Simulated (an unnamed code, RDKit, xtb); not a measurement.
# C6H7ClO2: ranking a sample of isomers

A sample of isomers of C6H7ClO2 is drawn. Aim: find which of them has the lowest free energy at 298.15 K, then its properties. The sample is small against all isomers, and the most stable one of this formula need not be in it.

Plan: many cheap relaxations first (GFN2-xTB), then density-functional screening, relaxation at PBE-D3(BJ)/def2-SVP, vibrations (at GFN2-xTB) and a final energy. The numbers are computed, not measured.

**1. Candidates**

Isomers were taken from a list of plausible structures; this is a sample, not all of them. That gives 14 candidates.

```
label                           SMILES     spin
 c020  O=C(O)[C@]12C[C@H](C1)[C@@H]2Cl  singlet
 c132            C=C[C@@H]1OC=C(Cl)CO1  singlet
 c155                   COCc1coc(Cl)c1  singlet
 c160          CO[C@@H]1C=C(Cl)C(=O)C1  singlet
 c260              CO[C@]1(CCl)C=CC1=O  singlet
 c337             O=C1CC[C@H](Cl)C=CO1  singlet
 c408              C/C=C/OC(=O)/C=C\Cl  singlet
 c705              C=C/C(=C\OC)C(=O)Cl  singlet
 c748               O=C(O)C(Cl)=C1CCC1  singlet
 c777               C/C=C(/C=C/Cl)OC=O  singlet
 c789             O=COC1=CC[C@H](Cl)C1  singlet
 c893            COC(=O)C1=CC[C@@H]1Cl  singlet
 c901              CC(=O)/C(C=O)=C/CCl  singlet
 c993      CC1=C[C@@H](C(=O)O)[C@H]1Cl  singlet
```

Candidates are built by distance geometry, with a force field where one applies, in up to four conformers (letters a to d).

**2. First filter: tight binding**

All 33 starts are relaxed the same way. One of them, c993b (taken from a list of plausible isomers, embedded by distance geometry and MMFF94), in full:

Input file start.xyz:

```xyz
16
c993b
C     -4.004403     0.245949     0.298333
C     -2.646764     0.241149     1.026523
C     -2.106690    -0.380108     2.108039
C     -0.779213     0.343400     1.994907
C      0.465430    -0.570159     1.913848
C     -1.336766     0.971763     0.655169
Cl    -0.563016     0.575594    -0.897378
O      1.638992    -0.232586     1.749784
O      0.221206    -1.920730     2.073073
H     -4.134359     1.090453    -0.342569
H     -4.822651     0.216609     0.999033
H     -4.084338    -0.672512    -0.328814
H     -2.507692    -1.065886     2.809014
H     -0.630316     1.085737     2.784931
H      1.111869    -2.291157     2.021451
H     -1.369804     2.024729     0.746942
```

On the command line:

```sh
$ xtb start.xyz --gfn 2 --opt
```

Log, cut to the lines that bear on the results:

```text
* xtb version 6.7.1
[...]
          :  # basis functions                  49          :
[...]
          :  # electrons                        50          :
[...]
          :  Hamiltonian                  GFN2-xTB          :
[...]
          :  net charge                          0          :
          :  unpaired electrons                  0          :
[...]
   *** convergence criteria satisfied after 13 iterations ***
[...]
   *** GEOMETRY OPTIMIZATION CONVERGED AFTER 27 ITERATIONS ***
[...]
   *** convergence criteria satisfied after 3 iterations ***
[...]
         ::                     SUMMARY                     ::
         :::::::::::::::::::::::::::::::::::::::::::::::::::::
         :: total energy             -29.064063188877 Eh    ::
         :: gradient norm              0.000539297339 Eh/a0 ::
         :: HOMO-LUMO gap              4.461535216260 eV    ::
         ::.................................................::
         :: SCC energy               -29.364457460122 Eh    ::
         :: -> isotropic ES            0.053726143979 Eh    ::
         :: -> anisotropic ES          0.000966512788 Eh    ::
         :: -> anisotropic XC          0.005954471348 Eh    ::
         :: -> dispersion             -0.013119353707 Eh    ::
         :: repulsion energy           0.300394271246 Eh    ::
         :: add. restraining           0.000000000000 Eh    ::
         :: total charge               0.000000000000 e     ::
         :::::::::::::::::::::::::::::::::::::::::::::::::::::
[...]
        25        2.0000           -0.4095314             -11.1439 (HOMO)
        26                         -0.2455730              -6.6824 (LUMO)
[...]
     #   Z          covCN         q      C6AA      α(0)
     1   6          3.753    -0.112    22.710     6.796
     2   6          3.240     0.014    26.775     8.389
     3   6          3.228    -0.045    28.284     8.638
     4   6          4.148    -0.045    21.297     6.554
     5   6          2.690     0.371    20.718     7.449
     6   6          4.104     0.070    19.330     6.245
     7  17          0.913    -0.194   105.240    15.694
     8   8          0.856    -0.399    21.667     6.241
     9   8          1.660    -0.362    20.122     6.056
    10   1          0.925     0.061     2.190     2.314
    11   1          0.925     0.058     2.227     2.334
    12   1          0.925     0.071     2.076     2.253
    13   1          0.926     0.052     2.291     2.367
    14   1          0.924     0.065     2.144     2.290
[...]
molecular dipole:
                 x           y           z       tot (Debye)
 q only:       -1.361      -0.150       0.308
   full:       -1.201      -0.178       0.293       3.174
molecular quadrupole (traceless):
[...]
          | TOTAL ENERGY              -29.064063188877 Eh   |
          | GRADIENT NORM               0.000539297339 Eh/α |
          | HOMO-LUMO GAP               4.461535216260 eV   |
           -------------------------------------------------
[...]
```

Hardware: 4 threads of Arm Neoverse V1, shared host.

**3. What the search left**

33 of the 33 relaxations converged; 2 ended on a minimum already found. 31 distinct structures remain, the lowest 22 here:

```
label  start                     SMILES after     spin  energy (kcal/mol)
c789d  drawn             O=COC1=CC[C@H](Cl)C1  singlet                0.0
c789c  drawn             O=COC1=CC[C@H](Cl)C1  singlet                0.5
c337a  drawn             O=C1CC[C@H](Cl)C=CO1  singlet                0.6
c789a  drawn             O=COC1=CC[C@H](Cl)C1  singlet                0.6
c337b  drawn             O=C1CC[C@H](Cl)C=CO1  singlet                1.7
c748a  drawn               O=C(O)C(Cl)=C1CCC1  singlet                6.2
c155b  drawn                   COCc1coc(Cl)c1  singlet                7.0
c748b  drawn               O=C(O)C(Cl)=C1CCC1  singlet                7.3
c155a  drawn                   COCc1coc(Cl)c1  singlet                8.4
c160a  drawn          CO[C@@H]1C=C(Cl)C(=O)C1  singlet               15.6
c993b  drawn      CC1=C[C@@H](C(=O)O)[C@H]1Cl  singlet               16.5
c993a  drawn      CC1=C[C@@H](C(=O)O)[C@H]1Cl  singlet               16.6
c893a  drawn            COC(=O)C1=CC[C@@H]1Cl  singlet               21.7
c893b  drawn            COC(=O)C1=CC[C@@H]1Cl  singlet               22.4
c777a  drawn               C/C=C(/C=C/Cl)OC=O  singlet               22.4
c408b  drawn              C/C=C/OC(=O)/C=C\Cl  singlet               23.1
c408a  drawn              C/C=C/OC(=O)/C=C\Cl  singlet               23.7
c132c  drawn            C=C[C@@H]1OC=C(Cl)CO1  singlet               24.1
c132a  drawn            C=C[C@@H]1OC=C(Cl)CO1  singlet               24.6
c132b  drawn            C=C[C@@H]1OC=C(Cl)CO1  singlet               25.0
c020a  drawn  O=C(O)[C@]12C[C@H](C1)[C@@H]2Cl  singlet               25.2
c020b  drawn  O=C(O)[C@]12C[C@H](C1)[C@@H]2Cl  singlet               25.2
```

**4. Screening with a density functional**

A choice of the minima (the low ones first, few conformers of a pattern, up to a cap) and the lowest that fell apart get a single point at r2SCAN-D4/def2-SVP on the tight-binding geometry, and one at HF/STO-3G for comparison. The lowest singlets are also tried as triplets at the same geometry (label ending in t). Within 30 kcal/mol but not screened, among others: c789a, c132c, c132a, c132b, c020a, c020b, c705b. The first, c789d:

Input file input.yaml:

```yaml
crystal:
  periodic: [false, false, false]
  atoms:
    - {symbol: C, position_ang: [0.751421, 2.296706, -2.148984]}
    - {symbol: C, position_ang: [0.656760, 1.298785, -0.004780]}
    - {symbol: C, position_ang: [-0.614458, 1.461871, 0.339129]}
    - {symbol: C, position_ang: [-0.892383, 0.819025, 1.664536]}
    - {symbol: C, position_ang: [0.500749, 0.495969, 2.224544]}
    - {symbol: C, position_ang: [1.443527, 0.522457, 1.018786]}
    - {symbol: Cl, position_ang: [0.987063, 1.762471, 3.396252]}
    - {symbol: O, position_ang: [-0.406305, 2.560055, -2.271436]}
    - {symbol: O, position_ang: [1.350581, 1.700939, -1.125605]}
    - {symbol: H, position_ang: [1.522336, 2.515725, -2.907521]}
    - {symbol: H, position_ang: [-1.375880, 1.967011, -0.223583]}
    - {symbol: H, position_ang: [-1.458009, 1.473024, 2.327848]}
    - {symbol: H, position_ang: [-1.471850, -0.098687, 1.527228]}
    - {symbol: H, position_ang: [0.535966, -0.441423, 2.778279]}
    - {symbol: H, position_ang: [1.643708, -0.488814, 0.656172]}
    - {symbol: H, position_ang: [2.399043, 0.995969, 1.242551]}
basis:
  gaussian:
    orbitals: def2-SVP
magnetization:
  spin_polarized: false
hamiltonian:
  xc: {name: r2SCAN}
  dispersion: d4
scf:
  lower_state_search: off
```

On the command line:

```sh
$ dft run input.yaml --threads 4 --pin off --max-ram 7830MiB --events-out events.jsonl --progress --plain --runs-dir runs
```

Log, cut to the lines that bear on the results:

```text
Warning: RAYON_NUM_THREADS=4 ignored (pool sized by the plan → 4); use --threads N
Functional definition: r2SCAN
  name "r2SCAN"
[...]
1835 factors; their error is unknown
[...]
mean field -22934.12127042 eV, -842.8134113821 hartree, gradient 3.7e-6 eV, S^2 0.000000; 0 other end points of the search recorded, 0 dependent functions left out
reference -22934.12128101 eV, -842.8134117715 hartree; 38, 38 occupied and 127, 127 virtual orbitals, 1835 factors
Total energy: -22934.24074519 eV, -842.8178019990 hartree
Checks for a lower state left out: stability, starts, cluster_reference, orbital_swaps, neighbouring_geometries, increment
```

It took 2.6 s on 4 threads of Arm Neoverse V1, shared host; peak memory 0.23 GiB.

Relative energies in kcal/mol, each column from its lowest structure that stays in one piece:

```
 label                       SMILES     spin  GFN2-xTB  HF/STO-3G  r2SCAN-D4/def2-SVP
 c337a         O=C1CC[C@H](Cl)C=CO1  singlet       0.6        1.6                 0.0
 c337b         O=C1CC[C@H](Cl)C=CO1  singlet       1.7        2.6                 2.1
 c789d         O=COC1=CC[C@H](Cl)C1  singlet       0.0        0.0                 3.5
 c789c         O=COC1=CC[C@H](Cl)C1  singlet       0.5        0.0                 4.4
 c748a           O=C(O)C(Cl)=C1CCC1  singlet       6.2       20.8                 8.2
 c748b           O=C(O)C(Cl)=C1CCC1  singlet       7.3       20.5                 9.0
 c993a  CC1=C[C@@H](C(=O)O)[C@H]1Cl  singlet      16.6       26.8                11.0
 c993b  CC1=C[C@@H](C(=O)O)[C@H]1Cl  singlet      16.5       27.0                11.4
 c160a      CO[C@@H]1C=C(Cl)C(=O)C1  singlet      15.6        9.5                17.6
 c777a           C/C=C(/C=C/Cl)OC=O  singlet      22.4       45.3                17.7
 c408b          C/C=C/OC(=O)/C=C\Cl  singlet      23.1       45.9                20.7
 c408a          C/C=C/OC(=O)/C=C\Cl  singlet      23.7       47.5                21.6
 c893a        COC(=O)C1=CC[C@@H]1Cl  singlet      21.7       26.8                22.4
 c893b        COC(=O)C1=CC[C@@H]1Cl  singlet      22.4       26.8                22.7
 c155b               COCc1coc(Cl)c1  singlet       7.0        9.0                26.3
 c155a               COCc1coc(Cl)c1  singlet       8.4        8.4                26.3
c337at         O=C1CC[C@H](Cl)C=CO1  triplet         –          –                91.2
c789dt         O=COC1=CC[C@H](Cl)C1  triplet         –          –                94.9
```

Measured from c337a, GFN2-xTB misplaces c155b by 20 kcal/mol against r2SCAN-D4/def2-SVP, so minima dropped on its energies alone could hide the lowest isomer.

**5. Refinement at PBE-D3(BJ)/def2-SVP**

6 candidates are relaxed at PBE-D3(BJ)/def2-SVP (chosen among the lowest in one piece, one conformer a pattern). The first, c337a:

Input file input.yaml:

```yaml
crystal:
  periodic: [false, false, false]
  atoms:
    - {symbol: C, position_ang: [-2.401511, 0.858990, -0.220795]}
    - {symbol: C, position_ang: [-1.983854, -0.572708, -0.009225]}
    - {symbol: C, position_ang: [-0.617619, -0.641013, 0.680566]}
    - {symbol: C, position_ang: [-0.758413, -0.662058, 2.190860]}
    - {symbol: C, position_ang: [-1.626056, 0.397683, 2.770095]}
    - {symbol: C, position_ang: [-2.385960, 1.309871, 2.171829]}
    - {symbol: Cl, position_ang: [-1.466671, -2.264215, 2.692008]}
    - {symbol: O, position_ang: [-2.585792, 1.350579, -1.297882]}
    - {symbol: O, position_ang: [-2.583816, 1.639905, 0.869508]}
    - {symbol: H, position_ang: [-1.945884, -1.042188, -0.991761]}
    - {symbol: H, position_ang: [-2.726898, -1.092234, 0.599865]}
    - {symbol: H, position_ang: [-0.009196, 0.221412, 0.395375]}
    - {symbol: H, position_ang: [-0.089819, -1.540254, 0.361390]}
    - {symbol: H, position_ang: [0.223953, -0.641972, 2.670262]}
    - {symbol: H, position_ang: [-1.652800, 0.399663, 3.850288]}
    - {symbol: H, position_ang: [-2.940790, 2.009414, 2.785649]}
basis:
  gaussian: {orbitals: def2-SVP}
hamiltonian: {xc: {name: PBE}, dispersion: d3bj}
scf: {lower_state_search: "off"}
relax: {f_tol: 0.006}
```

On the command line:

```sh
$ dft run input.yaml --threads 4 --pin off --max-ram 7830MiB --events-out events.jsonl --progress --plain --runs-dir runs
```

Log, cut to the lines that bear on the results:

```text
Warning: RAYON_NUM_THREADS=4 ignored (pool sized by the plan → 4); use --threads N
[...]
Functional definition: PBE
  name "PBE"
[...]
1835 factors; their error is unknown
[...]
mean field -22923.33034583 eV, -842.4168522180 hartree, gradient 6.3e-6 eV, S^2 0.000000; 0 other end points of the search recorded, 0 dependent functions left out
[...]
reference -22923.33038096 eV, -842.4168535088 hartree; 38, 38 occupied and 127, 127 virtual orbitals, 1835 factors
relax step   1: F+E_penalty+E_count = -22923.81909699 eV  Δ(F+E_penalty+E_count) = +0.000e0 eV  max|allowed force component| = 9.739e-1 eV/Å  Δτ_max = 0.0000 Å  (22 SCF iters, accepted)
[...]
relax step   3: F+E_penalty+E_count = -22923.92327823 eV  Δ(F+E_penalty+E_count) = -1.161e-2 eV  max|allowed force component| = 3.127e-1 eV/Å  Δτ_max = 0.0270 Å  (22 SCF iters, accepted)
[...]
Atom 7 at    -2.700462     1.345185    -1.320306 Å, force    -0.000041    -0.001799     0.002048 eV/Å
Atom 8 at    -2.599742     1.655796     0.873993 Å, force     0.003959    -0.001670    -0.004143 eV/Å
Atom 9 at    -1.902079    -1.013973    -1.048386 Å, force    -0.000811     0.000570    -0.000008 eV/Å
Atom 10 at    -2.714097    -1.143903     0.540322 Å, force     0.000458    -0.000206    -0.000513 eV/Å
Atom 11 at     0.036388     0.216071     0.417978 Å, force    -0.000589    -0.001256     0.000295 eV/Å
Atom 12 at    -0.070270    -1.558926     0.377383 Å, force     0.000321    -0.000605     0.000179 eV/Å
Atom 13 at     0.228274    -0.684550     2.692579 Å, force    -0.000122    -0.000341     0.000513 eV/Å
Atom 14 at    -1.643021     0.437490     3.888542 Å, force     0.000601    -0.002703     0.000624 eV/Å
Atom 15 at    -2.922214     2.066281     2.814527 Å, force    -0.001789    -0.000417    -0.000482 eV/Å
Dipole moment:     0.351653    -0.129933     0.374047 e Å
Checks for a lower state left out: stability, starts, cluster_reference, orbital_swaps, neighbouring_geometries, increment
```

Wall time 17 s (4 threads of Arm Neoverse V1, shared host); peak memory 0.24 GiB.

Energy change by step (eV): 0.0000, -0.0926, -0.1042, -0.0995, -0.1108, -0.1111, -0.1114, -0.1116, -0.1117, -0.1117.

After the run. Bond lengths: C1–C2 1.509 Å, C2–C3 1.537 Å, C3–C4 1.521 Å, C4–C5 1.488 Å, C5–C6 1.353 Å, C4–Cl7 1.856 Å, C1–O8 1.206 Å, C1–O9 1.394 Å, C6–O9 1.367 Å, C2–H10 1.105 Å, C2–H11 1.113 Å, C3–H12 1.112 Å, C3–H13 1.107 Å, C4–H14 1.108 Å, C5–H15 1.101 Å, C6–H16 1.102 Å. Some angles: C1–C2–C3 113.3°, C2–C1–O8 125.3°, C2–C1–O9 117.7°, O8–C1–O9 116.9°, C2–C3–C4 112.7°, C3–C4–C5 115.9°, C3–C4–Cl7 108.8°, C5–C4–Cl7 107.9°, C4–C5–C6 130.4°, C5–C6–O9 132.7°.

**6. The relaxed candidates**

```
label     spin  r2SCAN-D4/def2-SVP (kcal/mol)  PBE-D3(BJ)/def2-SVP, relaxed (kcal/mol)  time
c337a  singlet                            0.0                                      0.0  17 s
c789d  singlet                            3.5                                      2.9  19 s
c748a  singlet                            8.2                                      7.1  14 s
c993a  singlet                           11.0                                     10.0  22 s
c777a  singlet                           17.7                                     16.8  18 s
c160a  singlet                           17.6                                     18.2  15 s
```

c337a: Bond lengths: C1–C2 1.509 Å, C2–C3 1.537 Å, C3–C4 1.521 Å, C4–C5 1.488 Å, C5–C6 1.353 Å, C4–Cl7 1.856 Å, C1–O8 1.206 Å, C1–O9 1.394 Å, C6–O9 1.367 Å, C2–H10 1.105 Å, C2–H11 1.113 Å, C3–H12 1.112 Å, C3–H13 1.107 Å, C4–H14 1.108 Å, C5–H15 1.101 Å, C6–H16 1.102 Å. Some angles: C1–C2–C3 113.3°, C2–C1–O8 125.3°, C2–C1–O9 117.7°, O8–C1–O9 116.9°, C2–C3–C4 112.7°, C3–C4–C5 115.9°, C3–C4–Cl7 108.8°, C5–C4–Cl7 107.9°, C4–C5–C6 130.4°, C5–C6–O9 132.7°.

c789d: Bond lengths: C2–C3 1.352 Å, C3–C4 1.509 Å, C4–C5 1.545 Å, C2–C6 1.507 Å, C5–C6 1.539 Å, C5–Cl7 1.822 Å, C1–O8 1.206 Å, C1–O9 1.364 Å, C2–O9 1.380 Å, C1–H10 1.119 Å, C3–H11 1.094 Å, C4–H12 1.108 Å, C4–H13 1.116 Å, C5–H14 1.105 Å, C6–H15 1.114 Å, C6–H16 1.108 Å. Some angles: C2–C3–C4 109.3°, C3–C2–C6 113.2°, C3–C2–O9 131.3°, C6–C2–O9 115.4°, C3–C4–C5 104.0°, C4–C5–C6 105.0°, C4–C5–Cl7 109.6°, C6–C5–Cl7 109.5°, C2–C6–C5 102.1°, O8–C1–O9 126.9°.

c748a: Bond lengths: C1–C2 1.484 Å, C2–C3 1.353 Å, C3–C4 1.512 Å, C4–C5 1.560 Å, C3–C6 1.508 Å, C5–C6 1.561 Å, C2–Cl7 1.750 Å, C1–O8 1.223 Å, C1–O9 1.353 Å, O9–H10 0.982 Å, C4–H11 1.110 Å, C4–H12 1.110 Å, C5–H13 1.107 Å, C5–H14 1.107 Å, C6–H15 1.111 Å, C6–H16 1.111 Å. Some angles: C1–C2–C3 121.1°, C1–C2–Cl7 119.2°, C3–C2–Cl7 119.7°, C2–C1–O8 123.2°, C2–C1–O9 113.8°, O8–C1–O9 123.0°, C2–C3–C4 133.9°, C2–C3–C6 132.9°, C4–C3–C6 93.2°, C3–C4–C5 88.7°.

c993a: Bond lengths: C1–C2 1.484 Å, C2–C3 1.356 Å, C3–C4 1.515 Å, C4–C5 1.518 Å, C2–C6 1.512 Å, C4–C6 1.579 Å, C6–Cl7 1.811 Å, C5–O8 1.214 Å, C5–O9 1.356 Å, C1–H10 1.111 Å, C1–H11 1.111 Å, C1–H12 1.107 Å, C3–H13 1.100 Å, C4–H14 1.112 Å, O9–H15 0.982 Å, C6–H16 1.108 Å. Some angles: C1–C2–C3 137.1°, C1–C2–C6 129.7°, C3–C2–C6 93.2°, C2–C3–C4 95.2°, C3–C4–C5 116.2°, C3–C4–C6 84.7°, C5–C4–C6 115.4°, C4–C5–O8 125.5°, C4–C5–O9 111.0°, O8–C5–O9 123.5°.

**7. Harmonic analysis of the finalists**

The lowest few in one piece go on as finalists (c777a, c160a drop out). In this search the thermal terms come from GFN2-xTB at its own nearest minimum. The first, c337a:

Input file start.xyz:

```xyz
16
c337a
C     -2.443876     0.848425    -0.252053
C     -1.961221    -0.565849    -0.040321
C     -0.611692    -0.645694     0.691172
C     -0.765749    -0.671006     2.203646
C     -1.611654     0.405017     2.788293
C     -2.377004     1.344002     2.185890
Cl    -1.492707    -2.303491     2.704774
O     -2.700462     1.345185    -1.320306
O     -2.599742     1.655796     0.873993
H     -1.902079    -1.013973    -1.048386
H     -2.714097    -1.143903     0.540322
H      0.036388     0.216071     0.417978
H     -0.070270    -1.558926     0.377383
H      0.228274    -0.684550     2.692579
H     -1.643021     0.437490     3.888542
H     -2.922214     2.066281     2.814527
```

On the command line:

```sh
$ xtb start.xyz --gfn 2 --ohess tight
```

Log, cut to the lines that bear on the results:

```text
* xtb version 6.7.1
[...]
          :  # basis functions                  49          :
[...]
          :  # electrons                        50          :
[...]
          :  Hamiltonian                  GFN2-xTB          :
[...]
          :  net charge                          0          :
          :  unpaired electrons                  0          :
[...]
   *** convergence criteria satisfied after 14 iterations ***
[...]
   *** GEOMETRY OPTIMIZATION CONVERGED AFTER 11 ITERATIONS ***
[...]
   *** convergence criteria satisfied after 3 iterations ***
[...]
         ::                     SUMMARY                     ::
         :::::::::::::::::::::::::::::::::::::::::::::::::::::
         :: total energy             -29.089534017175 Eh    ::
         :: gradient norm              0.000160446605 Eh/a0 ::
         :: HOMO-LUMO gap              4.164755962018 eV    ::
         ::.................................................::
         :: SCC energy               -29.383994432260 Eh    ::
         :: -> isotropic ES            0.045288378903 Eh    ::
         :: -> anisotropic ES          0.001691862591 Eh    ::
         :: -> anisotropic XC          0.006388785310 Eh    ::
         :: -> dispersion             -0.013557736870 Eh    ::
         :: repulsion energy           0.294460415085 Eh    ::
         :: add. restraining           0.000000000000 Eh    ::
         :: total charge               0.000000000000 e     ::
         :::::::::::::::::::::::::::::::::::::::::::::::::::::
[...]
        25        2.0000           -0.4221322             -11.4868 (HOMO)
        26                         -0.2690802              -7.3220 (LUMO)
[...]
molecular dipole:
                 x           y           z       tot (Debye)
 q only:        0.609      -0.099       0.848
   full:        0.684      -0.350       1.120       3.452
molecular quadrupole (traceless):
[...]
          | TOTAL ENERGY              -29.089534017273 Eh   |
          | TOTAL ENTHALPY            -28.960947967731 Eh   |
          | TOTAL FREE ENERGY         -29.003785199551 Eh   |
          | GRADIENT NORM               0.000159916864 Eh/α |
[...]
```

**8. Thermal terms of the finalists**

As xtb prints them, at 298.15 K, with its own treatment of low modes:

```
label                       SMILES     spin  lowest mode (cm⁻¹)  zero-point (kcal/mol)  G − E (kcal/mol)
c337a         O=C1CC[C@H](Cl)C=CO1  singlet                  63                   74.9              53.8
c789d         O=COC1=CC[C@H](Cl)C1  singlet                  32                   74.2              52.7
c748a           O=C(O)C(Cl)=C1CCC1  singlet                  55                   73.9              51.8
c993a  CC1=C[C@@H](C(=O)O)[C@H]1Cl  singlet                  40                   73.2              50.9
```

[end of part 1 of 2]
